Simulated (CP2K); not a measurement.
# C2H6BFN (SMILES [CH2]N(C)BF): AM1

What is the vertical doublet–quartet gap of C2H6BFN at AM1? 

The results are computed with CP2K 2026.2.

4 further runs of the same task are left out: 1 that didn't finish, 3 set aside as unsound or not needed. Runs told in other sessions of the task aren't counted.

**1. Starting point**

C2H6BFN: 11 atoms, total charge 0, spin state doublet. As SMILES, `[CH2]N(C)BF`. The shape is that of a PBE0-D4/def2-TZVP optimisation. This is one conformer, not always the lowest.

Bond lengths: C1–N2 1.375 Å, N2–C3 1.453 Å, N2–B4 1.409 Å, B4–F5 1.337 Å, C1–H6 1.078 Å, C1–H7 1.079 Å, C3–H8 1.088 Å, C3–H9 1.093 Å, C3–H10 1.093 Å, B4–H11 1.194 Å. Some angles: C1–N2–C3 116.2°, C1–N2–B4 122.1°, C3–N2–B4 121.7°, N2–B4–F5 119.5°, N2–C1–H6 118.7°, N2–C1–H7 119.1°, N2–C3–H8 109.9°, N2–C3–H9 110.3°, N2–C3–H10 110.3°, N2–B4–H11 121.0°.

**2. A single-point energy at AM1**

run.inp

```
&GLOBAL
 PROJECT_NAME run
 RUN_TYPE ENERGY
 PRINT_LEVEL MEDIUM
&END

&FORCE_EVAL
 METHOD QUICKSTEP
 &DFT
  MULTIPLICITY 2
  UKS T
  # Quickstep
  &QS
   METHOD AM1
   EPS_DEFAULT 1.0E-10
   &SE
    &COULOMB
     CUTOFF [angstrom] 50
     RC_RANGE [angstrom] 0
    &END
    &EXCHANGE
     CUTOFF [angstrom] 50
     RC_RANGE [angstrom] 0
    &END
   &END
  &END
  # isolated system
  &POISSON
   PERIODIC NONE
   POISSON_SOLVER ANALYTIC
  &END
  &SCF
   SCF_GUESS ATOMIC
   EPS_SCF 1.0E-06
   MAX_SCF 100
   ADDED_MOS 4
   &DIAGONALIZATION
    ALGORITHM STANDARD
   &END
   &MIXING
    METHOD DIRECT_P_MIXING
    ALPHA 0.4
   &END
  &END
  &PRINT
   &MOMENTS
    PERIODIC F
    REFERENCE COM
    MAX_MOMENT 1
   &END
   &MO ON
    ENERGIES T
    OCCUPATION_NUMBERS T
    NDIGITS 6
    &EACH
     QS_SCF 0
    &END
    ADD_LAST NUMERIC
   &END
   &HIRSHFELD OFF
   &END
  &END
 &END
 &SUBSYS
  # vacuum box
  &CELL
   ABC 11.2 11.7 12.2
   PERIODIC NONE
  &END
  &COORD
   SCALED T
   C    0.57415625   0.48888889   0.61152459
   N    0.52320089   0.48783761   0.50896721
   C    0.42959375   0.57141880   0.48959836
   B    0.55930804   0.41029060   0.42702459
   F    0.50657589   0.41326496   0.32872131
   H    0.64402232   0.42834188   0.62955738
   H    0.54307589   0.55000000   0.67127869
   H    0.39587946   0.56277778   0.40640984
   H    0.35597768   0.55852137   0.54713115
   H    0.46431696   0.65799145   0.50062295
   H    0.63638839   0.34200855   0.44395082
  &END
 &END
&END
```

Started as:

```sh
$ OMP_NUM_THREADS=1 cp2k.psmp -i run.inp -o run.out
```

Log, cut to the lines that bear on the results:

```text
CP2K| version string:                                       CP2K version 2026.2
[...]
 GLOBAL| Method name                                                        CP2K
[...]
 GLOBAL| Run type                                                         ENERGY
[...]
                             - Atoms:                                         11
[...]
                             - Spherical basis functions:                     26
[...]
 Number of electrons:                                                         15
[...]
     1 P_Mix/Diag. 0.40E+00    0.0     0.39212380       -32.6039168944 -3.26E+01
[...]
    15 DIIS/Diag.  0.36E-06    0.0     0.00000075       -40.4925608101 -4.64E-11
  *** SCF run converged in    15 steps ***
  Core-core repulsion energy [eV]:                           2149.40465296391858
  Core Hamiltonian energy [eV]:                             -1769.04927913411916
  Two-electron integral energy [eV]:                        -2964.42797873424615
  Electronic energy [eV]:                                   -3251.26326850124224
  Total energy [eV]:                                        -1101.85861553732343
  Atomic reference energy [eV]:                              1098.40666138716369
  Heat of formation [kcal/mol]:                               -79.60396010028767
[...]
 SE_DIPOLE| Moment [Debye]          0.17139740      -0.63080134      -0.94051140
 SE_DIPOLE| Derivative [a.u.]       0.00000000       0.00000000       0.00000000
 ENERGY| Total FORCE_EVAL ( QS ) energy [hartree]            -40.492560810053853
[...]
```

Wall time 1.3 s (1 thread of AMD EPYC 7R13 (Zen 3), shared host); peak memory 0.23 GiB.

**3. The quartet at the same level**

calc.inp

```
&FORCE_EVAL
  METHOD QUICKSTEP
  &DFT
    CHARGE 0
    MULTIPLICITY 4
    UKS T
    ! Quickstep
    &QS
      METHOD AM1
      EPS_DEFAULT 1.0E-10
      &SE
        &COULOMB
          CUTOFF [angstrom] 50
          RC_RANGE [angstrom] 0
        &END
        &EXCHANGE
          CUTOFF [angstrom] 50
          RC_RANGE [angstrom] 0
        &END
      &END
    &END
    ! isolated system
    &POISSON
      PERIODIC NONE
      POISSON_SOLVER ANALYTIC
    &END
    &SCF
      SCF_GUESS ATOMIC
      EPS_SCF 1.0E-06
      MAX_SCF 100
      ADDED_MOS 4
      &DIAGONALIZATION
        ALGORITHM STANDARD
      &END
      &MIXING
        METHOD DIRECT_P_MIXING
        ALPHA 0.4
      &END
    &END
    &PRINT
      &MOMENTS
        PERIODIC F
        REFERENCE COM
        MAX_MOMENT 1
      &END
      &MO ON
        ENERGIES T
        OCCUPATION_NUMBERS T
        NDIGITS 6
        &EACH
          QS_SCF 0
        &END
        ADD_LAST NUMERIC
      &END
      &HIRSHFELD OFF
      &END
    &END
  &END
  ! atoms, cell and kinds
  &SUBSYS
    ! box in angstrom
    &CELL
      ABC [angstrom] 11.2 11.7 12.2
      PERIODIC NONE
    &END
    &COORD
      SCALED T
      C    0.57415625   0.48888889   0.61152459
      N    0.52320089   0.48783761   0.50896721
      C    0.42959375   0.57141880   0.48959836
      B    0.55930804   0.41029060   0.42702459
      F    0.50657589   0.41326496   0.32872131
      H    0.64402232   0.42834188   0.62955738
      H    0.54307589   0.55000000   0.67127869
      H    0.39587946   0.56277778   0.40640984
      H    0.35597768   0.55852137   0.54713115
      H    0.46431696   0.65799145   0.50062295
      H    0.63638839   0.34200855   0.44395082
    &END
  &END
&END

&GLOBAL
  PROJECT calc
  RUN_TYPE ENERGY
  PRINT_LEVEL MEDIUM
&END
```

Started as:

```sh
$ OMP_NUM_THREADS=1 cp2k.psmp -i calc.inp -o calc.out
```

Log, cut to the lines that bear on the results:

```text
CP2K| version string:                                       CP2K version 2026.2
[...]
 GLOBAL| Method name                                                        CP2K
[...]
 GLOBAL| Run type                                                         ENERGY
[...]
                             - Atoms:                                         11
[...]
                             - Spherical basis functions:                     26
[...]
 Number of electrons:                                                         16
[...]
     1 P_Mix/Diag. 0.40E+00    0.0     0.39911901       -32.6039168944 -3.26E+01
[...]
    21 DIIS/Diag.  0.18E-06    0.0     0.00000044       -40.3274953842 -7.36E-12
  *** SCF run converged in    21 steps ***
  Core-core repulsion energy [eV]:                           2149.40465296391858
  Core Hamiltonian energy [eV]:                             -1755.93178147185245
  Two-electron integral energy [eV]:                        -2981.67965673005028
  Electronic energy [eV]:                                   -3246.77160983687736
  Total energy [eV]:                                        -1097.36695687295901
  Atomic reference energy [eV]:                              1098.40666138716369
  Heat of formation [kcal/mol]:                                23.97615758048520
[...]
 SE_DIPOLE| Moment [Debye]          0.48557525      -1.05806816      -1.13860237
 SE_DIPOLE| Derivative [a.u.]       0.00000000       0.00000000       0.00000000
 ENERGY| Total FORCE_EVAL ( QS ) energy [hartree]            -40.327495384199658
[...]
```

Run time: 1.2 s. Hardware: 1 thread of AMD EPYC 7R13 (Zen 3), shared host; peak memory 0.23 GiB.

**4. Outcome**

At AM1:

| quantity | value |
| --- | --- |
| doublet: total energy | -40.49256 Eh |
| doublet: dipole moment | 1.15 D |
| doublet: HOMO energy (highest over α and β) | -8.14 eV |
| doublet: LUMO energy (lowest over α and β) | 1.29 eV |
| doublet: heat of formation | -79.6 kcal/mol |
| quartet: total energy | -40.32750 Eh |
| quartet: dipole moment | 1.63 D |
| quartet: HOMO energy (highest over α and β) | -6.35 eV |
| quartet: LUMO energy (lowest over α and β) | -2.40 eV |
| quartet: heat of formation | 24.0 kcal/mol |
| vertical energy of the quartet above the doublet | 4.492 eV |

What this shows: At this shape the quartet lies 4.49 eV (433 kJ/mol) above the doublet.
